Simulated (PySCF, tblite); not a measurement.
# C₃H₅B₂F₃Se: geometry, infrared bands and NMR shifts

Wanted: the infrared bands and NMR shifts of C₃H₅B₂F₃Se (`FB[C@@H]1[Se]C[C@@H]1B(F)F`), by calculation.

Computed with tblite 0.8.0 and PySCF 2.14.0, with density-fitted response routines of our own, on a single molecule in the gas phase. Atoms count from 0, in the outputs and in this text.

### 1 Starting geometry

14 atoms, charge 0, multiplicity 1; geometry from: force field or distance geometry start.

Bonds of the start (Å): F0–B1 1.46, B1–C2 1.56, C2–Se3 1.93, Se3–C4 1.93, C4–C5 1.51, C5–B6 1.58, B6–F7 1.46, B6–F8 1.45, C5–C2 1.52, B1–H9 1.19, C2–H10 1.11, C4–H11 1.11, C4–H12 1.11, C5–H13 1.10.

### 2 Geometry optimisation with GFN2-xTB

What the job is given:

```
{"job": {"kind": "relax", "xc": "GFN2-xTB", "basis": "xTB"}, "charge": 0, "multiplicity": 1}
F      1.320900    -1.963700     1.247500
B      1.682600    -1.207600     0.053200
C      1.003800     0.178000    -0.167700
Se     0.603100     1.020600     1.527100
C     -0.626100     1.504200     0.117500
C     -0.458800     0.165400    -0.566900
B     -1.351300    -0.950700     0.095400
F     -2.160700    -0.525000     1.231600
F     -2.002400    -1.892900    -0.799600
H      2.821100    -1.338100    -0.262200
H      1.560900     0.826900    -0.871600
H     -0.221400     2.324300    -0.515500
H     -1.628700     1.683800     0.553400
H     -0.543700     0.174200    -1.664400
```

On the command line:

```bash
OMP_NUM_THREADS=1 python probes_run.py task.json out
```

One launch serves the whole session: the jobs run in the order shown.

Output:

```text
step      E/eV     max force
  0    -785.33050    4.126
  1    -786.25857    2.317
  2    -786.57420    3.268
  3    -786.77789    1.138
  4    -786.86432    0.737
  5    -786.93982    0.798
  6    -786.96326    0.629
  7    -786.99858    0.336
  8    -787.01546    0.350
  9    -787.03288    0.319
 10    -787.04524    0.258
 11    -787.05578    0.244
 12    -787.06299    0.242
 13    -787.06957    0.203
 14    -787.07741    0.266
 15    -787.08810    0.270
 16    -787.10001    0.287
 17    -787.10952    0.241
 18    -787.11640    0.250
 19    -787.12227    0.236
 20    -787.12718    0.195
 21    -787.13216    0.197
 22    -787.13814    0.187
 23    -787.14528    0.249
 24    -787.15286    0.266
 25    -787.15986    0.244
 26    -787.16689    0.272
 27    -787.17486    0.225
 28    -787.18252    0.287
 29    -787.18904    0.255
 30    -787.19513    0.187
 31    -787.20099    0.246
 32    -787.20543    0.223
 33    -787.20739    0.237
 34    -787.21020    0.122
 35    -787.21176    0.099
 36    -787.21391    0.095
 37    -787.21516    0.116
 38    -787.21685    0.102
 39    -787.21856    0.101
 40    -787.22110    0.135
 41    -787.22416    0.175
 42    -787.22748    0.200
 43    -787.23061    0.164
 44    -787.23364    0.153
 45    -787.23661    0.135
 46    -787.23926    0.136
 47    -787.24131    0.145
 48    -787.24270    0.121
 49    -787.24448    0.145
 50    -787.24647    0.122
 51    -787.24841    0.090
 52    -787.24936    0.105
 53    -787.25074    0.123
 54    -787.25205    0.114
 55    -787.25336    0.083
 56    -787.25431    0.072
 57    -787.25518    0.072
 58    -787.25619    0.115
 59    -787.25722    0.110
 60    -787.25790    0.058
 61    -787.25821    0.039
 62    -787.25840    0.035
 63    -787.25857    0.037
 64    -787.25870    0.028
 65    -787.25877    0.019
 66    -787.25881    0.022
 67    -787.25885    0.016
 68    -787.25890    0.015
 69    -787.25893    0.016
 70    -787.25899    0.019
 71    -787.25906    0.025
 72    -787.25916    0.026
 73    -787.25930    0.025
 74    -787.25948    0.035
 75    -787.25970    0.043
 76    -787.26001    0.055
 77    -787.26037    0.056
 78    -787.26075    0.049
 79    -787.26110    0.051
 80    -787.26146    0.050
 81    -787.26193    0.056
 82    -787.26253    0.063
 83    -787.26309    0.100
 84    -787.26341    0.087
 85    -787.26421    0.082
 86    -787.26522    0.091
 87    -787.26690    0.155
 88    -787.26927    0.140
 89    -787.27115    0.298
 90    -787.27791    0.265
 91    -787.28259    0.131
 92    -787.27450    0.637
 93    -787.28891    0.124
 94    -787.29234    0.155
 95    -787.29426    0.453
 96    -787.30102    0.122
 97    -787.30469    0.109
 98    -787.30820    0.286
 99    -787.31216    0.068
100    -787.31324    0.079
101    -787.31377    0.148
102    -787.31497    0.093
103    -787.31549    0.074
104    -787.31637    0.068
105    -787.31694    0.115
106    -787.31769    0.073
107    -787.31915    0.098
108    -787.31995    0.102
109    -787.32109    0.079
110    -787.32230    0.067
111    -787.32321    0.080
112    -787.32377    0.047
113    -787.32401    0.067
114    -787.32421    0.026
115    -787.32432    0.021
116    -787.32437    0.022
117    -787.32440    0.015
118    -787.32443    0.015
119    -787.32445    0.013
120    -787.32448    0.012
121    -787.32449    0.011
122    -787.32451    0.007
```

Along the way: (not every step is listed)

| step | energy from step 0 (eV) | largest force (eV/Å) |
| --- | --- | --- |
| 0 | 0.0000 | 4.1258 |
| 1 | -0.9281 | 2.3165 |
| 2 | -1.2437 | 3.2682 |
| 3 | -1.4474 | 1.1381 |
| 4 | -1.5338 | 0.7370 |
| 5 | -1.6093 | 0.7980 |
| 6 | -1.6328 | 0.6289 |
| 7 | -1.6681 | 0.3362 |
| 8 | -1.6850 | 0.3500 |
| 18 | -1.7859 | 0.2503 |
| 28 | -1.8520 | 0.2872 |
| 38 | -1.8863 | 0.1016 |
| 48 | -1.9122 | 0.1208 |
| 58 | -1.9257 | 0.1150 |
| 68 | -1.9284 | 0.0149 |
| 78 | -1.9303 | 0.0490 |
| 88 | -1.9388 | 0.1397 |
| 98 | -1.9777 | 0.2862 |
| 108 | -1.9894 | 0.1023 |
| 117 | -1.9939 | 0.0153 |
| 118 | -1.9939 | 0.0150 |
| 119 | -1.9939 | 0.0131 |
| 120 | -1.9940 | 0.0122 |
| 121 | -1.9940 | 0.0110 |
| 122 | -1.9940 | 0.0068 |

Distances of close pairs at the start and the end, largest changes first:

| bond | before (Å) | after (Å) | change (Å) |
| --- | --- | --- | --- |
| B6–F7 | 1.459 | 1.315 | -0.144 |
| B6–F8 | 1.454 | 1.316 | -0.137 |
| F0–B1 | 1.459 | 1.324 | -0.135 |
| C2–Se3 | 1.935 | 2.032 | +0.097 |
| Se3–C4 | 1.932 | 1.985 | +0.053 |
| C2–C5 | 1.516 | 1.544 | +0.028 |
| C4–H11 | 1.112 | 1.088 | -0.024 |
| C4–C5 | 1.513 | 1.536 | +0.023 |

The next job starts from the end point, and lists it.

### 3 Harmonic vibrations with GFN2-xTB

What the job is given:

```
{"job": {"kind": "ir", "xc": "GFN2-xTB", "basis": "xTB"}, "charge": 0, "multiplicity": 1}
F      0.628967    -1.306904     1.482031
B      1.511163    -0.944053     0.563486
C      1.015651    -0.034161    -0.599917
Se     1.468078     1.664168     0.419233
C     -0.499879     1.408490     0.452056
C     -0.487841     0.315468    -0.626857
B     -1.439476    -0.925505    -0.362215
F     -2.468323    -0.881639     0.455167
F     -1.277163    -2.079412    -0.974544
H      2.625040    -1.272800     0.710716
H      1.510024    -0.066169    -1.567538
H     -1.046312     2.313236     0.193881
H     -0.812336     1.047755     1.430664
H     -0.728270     0.761054    -1.598328
```

Output:

```text
mode    cm-1     km/mol
  1      41.7      0.16
  2      45.7      0.26
  3      76.9      7.40
  4      86.8      1.70
  5     143.5      3.41
  6     194.3     12.42
  7     217.5      6.63
  8     305.4     12.90
  9     393.0      3.49
 10     431.7     13.57
 11     509.3     16.64
 12     561.5     13.51
 13     606.5     39.41
 14     679.4     56.52
 15     704.4    131.27
 16     749.4     28.54
 17     836.5      7.08
 18     862.2      2.44
 19     969.3      6.55
 20    1000.5     14.11
 21    1024.8     20.78
 22    1041.9     23.56
 23    1098.2      0.02
 24    1134.0      6.05
 25    1172.5     11.15
 26    1214.6     41.97
 27    1232.2    154.18
 28    1271.5     79.49
 29    1284.5    524.06
 30    1290.3    350.51
 31    1429.8      2.11
 32    2648.6     98.69
 33    2926.2     12.97
 34    2993.3      1.39
 35    2997.7     15.85
 36    2999.7     25.64
```

Which atoms move in the most intense modes:

| cm⁻¹ | km/mol | atoms |
| --- | --- | --- |
| 679 | 56.5 | C2 21 %, C5 18 %, C4 14 %, H12 10 % |
| 704 | 131.3 | H9 60 %, B1 27 % |
| 1215 | 42.0 | H13 29 %, B6 15 %, H10 11 % |
| 1232 | 154.2 | B1 28 %, H10 20 %, H13 20 % |
| 1272 | 79.5 | B1 27 %, C2 23 %, H13 16 %, H10 11 % |
| 1284 | 524.1 | B6 46 %, C5 17 %, F7 12 % |
| 1290 | 350.5 | B6 65 %, F8 14 % |
| 2649 | 98.7 | H9 92 % |

### 4 NMR shieldings: PBE0/pcSseg-1

Same as in step 3 but for these lines:

```diff
@@ -1,2 +1,2 @@
-{"job": {"kind": "ir", "xc": "GFN2-xTB", "basis": "xTB"}, "charge": 0, "multiplicity": 1}
+{"job": {"kind": "nmr", "xc": "PBE0", "basis": "pcSseg-1"}, "charge": 0, "multiplicity": 1}
 F      0.628967    -1.306904     1.482031
```

With the program's defaults for keys left out, this is: GIAO PBE0/pcSseg-1 NMR shielding, non-relativistic, gas phase.

Output:

```text
coarse grid: 61496 points
cycle   1  E = -2867.1086404690  dE =  1.129e-01  |g| = 9.800e-01  |ddm| = 3.623e+00
cycle   2  E = -2867.0336216188  dE =  7.502e-02  |g| = 1.128e+00  |ddm| = 1.051e+00
cycle   3  E = -2867.1995319437  dE = -1.659e-01  |g| = 1.701e-01  |ddm| = 7.323e-01
cycle   4  E = -2867.2037243576  dE = -4.192e-03  |g| = 4.116e-02  |ddm| = 1.286e-01
cycle   5  E = -2867.2039522105  dE = -2.279e-04  |g| = 1.352e-02  |ddm| = 3.222e-02
cycle   6  E = -2867.2039785688  dE = -2.636e-05  |g| = 2.328e-03  |ddm| = 8.466e-03
cycle   7  E = -2867.2039792214  dE = -6.526e-07  |g| = 9.022e-04  |ddm| = 2.552e-03
final grid: 130792 points
cycle   8  E = -2867.2039148668  dE =  1.295e-07  |g| = 1.310e-03  |ddm| = 3.063e-03
cycle   9  E = -2867.2039142974  dE =  5.694e-07  |g| = 2.035e-03  |ddm| = 3.078e-03
cycle  10  E = -2867.2039152834  dE = -9.859e-07  |g| = 1.645e-04  |ddm| = 1.876e-03
cycle  11  E = -2867.2039152893  dE = -5.972e-09  |g| = 1.803e-05  |ddm| = 1.375e-04
cycle  12  E = -2867.2039152894  dE = -8.458e-11  |g| = 8.374e-06  |ddm| = 2.669e-05
converged SCF energy = -2867.2039152894

GIAO shielding tensors (ppm)
atom      isotropic    diamagn.    paramagn.     s11        s22        s33       span
  0 F      281.500     471.212    -189.711    125.418    231.237    487.846    362.428
  1 B       68.747     188.793    -120.045     43.343     67.815     95.085     51.742
  2 C      146.281     252.425    -106.144    116.171    139.579    183.092     66.921
  3 Se    1644.776    2999.548   -1354.772   1095.666   1250.626   2588.036   1492.369
  4 C      162.419     247.401     -84.982    144.952    153.776    188.530     43.579
  5 C      160.893     253.233     -92.340    131.251    169.819    181.610     50.359
  6 B       73.236     191.998    -118.762     46.916     83.319     89.473     42.557
  7 F      246.263     466.753    -220.490     67.582    290.487    380.720    313.138
  8 F      250.995     467.618    -216.623     79.118    291.091    382.777    303.659
  9 H       26.816      28.283      -1.467     24.607     25.391     30.450      5.843
 10 H       27.998      31.148      -3.150     23.936     25.939     34.118     10.182
 11 H       28.828      29.470      -0.641     23.989     26.272     36.224     12.236
 12 H       27.976      29.674      -1.697     24.742     25.728     33.458      8.716
 13 H       28.325      30.978      -2.653     25.800     26.407     32.767      6.967
```

Run time: 70 s. Hardware: 1 thread of Arm Neoverse N1, shared host; peak memory 0.85 GiB.

The references, computed at this level on geometries of the same kind, shield at (ppm): ¹H TMS 31.72, ¹³C TMS 186.9, ¹⁹F CFCl3 170.9, ¹¹B BF3·OEt2 100.1, ⁷⁷Se Me2Se 1758. Their shielding less the atom's gives the shift. The references are single molecules in the gas phase, so shifts against H2O, NH3, PH3, H3PO4 or CFCl3 are not on the usual liquid scales and can be off by tens of ppm. Atoms listed in one row are averaged.

| atoms | environment | σ (ppm) | δ (ppm) |
| --- | --- | --- | --- |
| C2 | sp3 CH bonded to B and Se | 146.3 | 40.6 |
| C5 | sp3 CH bonded to B | 160.9 | 26.0 |
| C4 | sp3 CH2 bonded to Se | 162.4 | 24.5 |
| H9 | hydrogen on a boron bonded to C, F | 26.82 | 4.90 |
| H12 | hydrogen on an sp3 CH2 bonded to Se | 27.98 | 3.74 |
| H10 | hydrogen on an sp3 CH bonded to B and Se | 28.00 | 3.72 |
| H13 | hydrogen on an sp3 CH bonded to B | 28.32 | 3.39 |
| H11 | hydrogen on an sp3 CH2 bonded to Se | 28.83 | 2.89 |
| F7, F8 | fluorine bonded to B | 248.6 | -77.7 |
| F0 | fluorine bonded to B | 281.5 | -110.6 |
| B1 | boron bonded to C, F, H | 68.7 | 31.3 |
| B6 | boron bonded to C, 2 F | 73.2 | 26.8 |
| Se3 | selenium bonded to 2 C, in a 4-membered ring | 1645 | 114 |

Charges from the same density, by scheme (e):

| atoms | Mulliken | IAO | Hirshfeld | ESP fit |
| --- | --- | --- | --- | --- |
| F0 | -0.31 | -0.31 | -0.12 | -0.21 |
| B1 | 0.55 | 0.32 | 0.16 | 0.29 |
| C2 | -0.42 | -0.31 | -0.10 | -0.05 |
| Se3 | -0.11 | 0.17 | 0.08 | -0.09 |
| C4 | -0.20 | -0.34 | -0.08 | -0.01 |
| C5 | -0.41 | -0.30 | -0.11 | -0.61 |
| B6 | 0.82 | 0.73 | 0.31 | 0.83 |
| F7, F8 | -0.28 | -0.31 | -0.14 | -0.30 |

Mayer bond orders: F0–B1 1.06, B1–C2 0.88, C2–Se3 0.98, Se3–C4 1.02, C4–C5 0.98, C5–B6 0.92, B6–F7 1.13, B6–F8 1.11, C5–C2 0.96.

Ring of atoms C2, Se3, C4, C5: NICS(0) -2.6, NICS(1) 0.6, NICS(1)zz 8.5 ppm (means of both faces; NICS(1) differs between them: -0.5 and 1.6).

The two faces differ (NICS(1)zz 11.3 and 5.8 ppm).

### 5 What came out

| quantity | value |
| --- | --- |
| strongest single infrared mode (GFN2-xTB) | 1284 cm⁻¹, 524 km/mol |
| zero-point energy (GFN2-xTB) | 53.1 kcal/mol |
| ¹³C shifts against TMS (PBE0/pcSseg-1) | 40.6, 26.0, 24.5 ppm |
| ¹H shifts against TMS (PBE0/pcSseg-1) | 4.90, 3.74, 3.72, 3.39, 2.89 ppm |
| ¹⁹F shifts against CFCl3 (PBE0/pcSseg-1, means over atoms taken as alike) | -77.7, -110.6 ppm |
| ¹¹B shifts against BF3·OEt2 (PBE0/pcSseg-1) | 31.3, 26.8 ppm |
| ⁷⁷Se shifts against Me2Se (PBE0/pcSseg-1) | 114 ppm |

What this shows: Over 122 steps the energy fell by 1.994 eV; of the close pairs, B6–F7 changed most, 1.459 to 1.315 Å. All 36 modes are real, so the xTB geometry is a minimum. The strongest single mode, at 1284 cm⁻¹, is spread over several atoms, B6, C5, F7 among them. GFN2-xTB is a fitted tight-binding method: band positions and strengths are rough. Its intensities can rank the bands wrongly. At PBE0/pcSseg-1: The largest span, 1492 ppm, is at Se3, where the paramagnetic term is -1355 ppm. Spin-orbit coupling is left out, which matters for shieldings and couplings at and beside the heavy atoms.
